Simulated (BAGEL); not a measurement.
**CH2Cl2FSi (SMILES [CH2][Si](F)(Cl)Cl) at ROHF/cc-pVDZ (density fitting with qzvpp-jkfit)**

Aim: the vertical doublet–quartet gap of CH2Cl2FSi at ROHF/cc-pVDZ (density fitting with qzvpp-jkfit), from 2 runs. 

Program for the calculation: BAGEL 1.2.2.

2 further runs of the same task are left out: 1 that didn't finish, 1 set aside as unsound or not needed.

### Step 1. The molecule

The species is CH2Cl2FSi (7 atoms), meant as a doublet with charge 0. SMILES: `[CH2][Si](F)(Cl)Cl`. The shape is that of a PBE0-D4/def2-TZVP optimisation. This is one conformer, not always the lowest.

Bond lengths: C1–Si2 1.813 Å, Si2–F3 1.583 Å, Si2–Cl4 2.032 Å, Si2–Cl5 2.032 Å, C1–H6 1.084 Å, C1–H7 1.084 Å. Angles: C1–Si2–F3 109.6°, C1–Si2–Cl4 111.6°, C1–Si2–Cl5 111.7°, F3–Si2–Cl4 107.7°, F3–Si2–Cl5 107.6°, Cl4–Si2–Cl5 108.4°, Si2–C1–H6 121.8°, Si2–C1–H7 122.0°, H6–C1–H7 116.2°.

### Step 2. The energy at ROHF/cc-pVDZ (density fitting with qzvpp-jkfit)

Contents of hf.json:

```json
{ "bagel": [

{
  "title": "molecule",
  "basis": "cc-pvdz.json",
  "df_basis": "qzvpp-jkfit",
  "angstrom": true,
  "geometry": [
    { "atom": "C", "xyz": [      -0.249900,       0.759600,       0.827800 ] },
    { "atom": "Si", "xyz": [       0.208900,      -0.467800,      -0.425900 ] },
    { "atom": "F", "xyz": [       1.413100,      -1.346800,       0.107300 ] },
    { "atom": "Cl", "xyz": [      -1.333500,      -1.722100,      -0.846700 ] },
    { "atom": "Cl", "xyz": [       0.808700,       0.413900,      -2.156100 ] },
    { "atom": "H", "xyz": [       0.279000,       0.836900,       1.771400 ] },
    { "atom": "H", "xyz": [      -1.065100,       1.458100,       0.676600 ] }
  ]
},

{
  "title": "rohf",
  "nopen": 1
},

{
  "title": "print",
  "file": "orbitals.molden",
  "orbitals": true
}

]}
```

The basis set cc-pVDZ is read from a file made from the Basis Set Exchange's data (not shown).

Run with:

```sh
$ BAGEL_NUM_THREADS=1 BAGEL hf.json > hf.out
```

The program printed:

```text
* using 1 threads per process

  ===============================================================
  ===============================================================

  *** Geometry ***

  { "atom" : "C", "xyz" : [     -0.472243,      1.435436,      1.564315 ] },
  { "atom" : "Si", "xyz" : [      0.394764,     -0.884014,     -0.804834 ] },
  { "atom" : "F", "xyz" : [      2.670372,     -2.545083,      0.202768 ] },
  { "atom" : "Cl", "xyz" : [     -2.519950,     -3.254297,     -1.600031 ] },
  { "atom" : "Cl", "xyz" : [      1.528222,      0.782158,     -4.074438 ] },
  { "atom" : "H", "xyz" : [      0.527234,      1.581512,      3.347461 ] },
  { "atom" : "H", "xyz" : [     -2.012747,      2.755410,      1.278589 ] },

  Number of auxiliary basis functions:      572

  Since a DF basis is specified, we compute 2- and 3-index integrals:
    o Being stored without compression. Storage requirement is 0.039 GB

  Number of basis functions:       92
  Number of electrons      :       65

    * METHOD: MOLECULE                             0.31

  *** Open-shell HF ***

  === Nuclear Repulsion ===
   360.7692172387

      * DIIS with orbital gradients will be used.

  === ROHF iteration (cc-pvdz.json) ===
      0      -1346.39397896          0.02079287           0.26
      1      -1346.50393844          0.01222544           0.26
      2      -1346.52979668          0.00719105           0.25
      3      -1346.54453054          0.00071486           0.25
      4      -1346.54469587          0.00013157           0.25
      5      -1346.54471113          0.00003725           0.35
      6      -1346.54471295          0.00000874           0.26
      7      -1346.54471320          0.00000350           0.26
      8      -1346.54471321          0.00000112           0.26
      9      -1346.54471323          0.00000050           0.26
     10      -1346.54471323          0.00000019           0.27
     11      -1346.54471323          0.00000009           0.25
     12      -1346.54471323          0.00000004           0.26
     13      -1346.54471323          0.00000002           0.26
     14      -1346.54471323          0.00000000           0.26
    * SCF iteration converged.

    * S^2 (ROHF) is 0.7500

    * Permanent dipole moment:
           (    0.321716,    -0.683141,    -0.590760) a.u.

    * METHOD: ROHF                                 4.19

    * METHOD: PRINT                                0.02

  ===============================================================
```

Run time: 4.8 s. Hardware: 1 thread of Arm Neoverse V2, shared host; peak memory 0.15 GiB.

### Step 3. The quartet, same level

Contents of job.json:

```json
{ "bagel": [

{
  "title": "molecule",
  "basis": "cc-pvdz.json",
  "df_basis": "qzvpp-jkfit",
  "angstrom": true,
  "geometry": [
    { "atom": "C", "xyz": [   -0.249900,    0.759600,    0.827800 ] },
    { "atom": "Si", "xyz": [    0.208900,   -0.467800,   -0.425900 ] },
    { "atom": "F", "xyz": [    1.413100,   -1.346800,    0.107300 ] },
    { "atom": "Cl", "xyz": [   -1.333500,   -1.722100,   -0.846700 ] },
    { "atom": "Cl", "xyz": [    0.808700,    0.413900,   -2.156100 ] },
    { "atom": "H", "xyz": [    0.279000,    0.836900,    1.771400 ] },
    { "atom": "H", "xyz": [   -1.065100,    1.458100,    0.676600 ] }
  ]
},
{ "title": "rohf", "nopen": 3 },
{ "title": "print", "file": "orbitals.molden", "orbitals": true }

]}
```

The basis set cc-pVDZ is read from a file made from the Basis Set Exchange's data (not shown).

Run with:

```sh
$ BAGEL_NUM_THREADS=1 BAGEL job.json > job.out
```

The program printed:

```text
* using 1 threads per process

  ===============================================================
  ===============================================================

  *** Geometry ***

  { "atom" : "C", "xyz" : [     -0.472243,      1.435436,      1.564315 ] },
  { "atom" : "Si", "xyz" : [      0.394764,     -0.884014,     -0.804834 ] },
  { "atom" : "F", "xyz" : [      2.670372,     -2.545083,      0.202768 ] },
  { "atom" : "Cl", "xyz" : [     -2.519950,     -3.254297,     -1.600031 ] },
  { "atom" : "Cl", "xyz" : [      1.528222,      0.782158,     -4.074438 ] },
  { "atom" : "H", "xyz" : [      0.527234,      1.581512,      3.347461 ] },
  { "atom" : "H", "xyz" : [     -2.012747,      2.755410,      1.278589 ] },

  Number of auxiliary basis functions:      572

  Since a DF basis is specified, we compute 2- and 3-index integrals:
    o Being stored without compression. Storage requirement is 0.039 GB

  Number of basis functions:       92
  Number of electrons      :       65

    * METHOD: MOLECULE                             0.32

  *** Open-shell HF ***

  === Nuclear Repulsion ===
   360.7692172387

      * DIIS with orbital gradients will be used.

  === ROHF iteration (cc-pvdz.json) ===
      0      -1345.99677682          0.02047813           0.22
      1      -1346.10026581          0.01436638           0.24
      2      -1346.13600450          0.00861547           0.22
      3      -1346.16170058          0.00145478           0.24
      4      -1346.16660488          0.00097057           0.25
      5      -1346.17110183          0.00087837           0.22
      6      -1346.17679285          0.00069415           0.23
      7      -1346.18077334          0.00061865           0.22
      8      -1346.18327356          0.00057814           0.22
      9      -1346.18517630          0.00055408           0.22
     10      -1346.18477454          0.00084581           0.22
     11      -1346.18567743          0.00075230           0.23
     12      -1346.18777414          0.00045434           0.24
     13      -1346.18875068          0.00050541           0.23
     14      -1346.18993302          0.00012288           0.22
     15      -1346.18974286          0.00009948           0.23
     16      -1346.18987619          0.00005004           0.23
     17      -1346.18984029          0.00003343           0.22
     18      -1346.18986645          0.00002018           0.22
     19      -1346.18987186          0.00001244           0.23
     20      -1346.18987731          0.00000668           0.24
     21      -1346.18987647          0.00000475           0.22
     22      -1346.18987675          0.00000347           0.22
     23      -1346.18987623          0.00000236           0.22
     24      -1346.18987653          0.00000154           0.22
     25      -1346.18987695          0.00000115           0.22
     26      -1346.18987701          0.00000073           0.23
     27      -1346.18987739          0.00000053           0.23
     28      -1346.18987755          0.00000038           0.22
     29      -1346.18987762          0.00000023           0.22
     30      -1346.18987764          0.00000017           0.22
     31      -1346.18987761          0.00000012           0.22
     32      -1346.18987761          0.00000008           0.23
     33      -1346.18987762          0.00000005           0.22
     34      -1346.18987762          0.00000004           0.22
     35      -1346.18987762          0.00000002           0.22
     36      -1346.18987763          0.00000001           0.23
     37      -1346.18987765          0.00000001           0.24
     38      -1346.18987764          0.00000001           0.22
    * SCF iteration converged.

    * S^2 (ROHF) is 3.7500

    * Permanent dipole moment:
           (    0.246067,    -1.044112,    -1.301774) a.u.

    * METHOD: ROHF                                 9.06

    * METHOD: PRINT                                0.02

  ===============================================================
```

It took 9.9 s on 1 thread of Arm Neoverse V2, shared host; peak memory 0.15 GiB.

### Step 4. Outcome

At ROHF/cc-pVDZ (density fitting with qzvpp-jkfit):

```
                                        quantity           value
                           doublet: total energy  -1346.54471 Eh
                          doublet: dipole moment          2.44 D
                                   doublet: ⟨S²⟩           0.750
                           quartet: total energy  -1346.18988 Eh
                          quartet: dipole moment          4.29 D
                                   quartet: ⟨S²⟩           3.750
vertical energy of the quartet above the doublet        9.656 eV
```

**Reading.** At this shape the quartet lies 9.66 eV (932 kJ/mol) above the doublet.
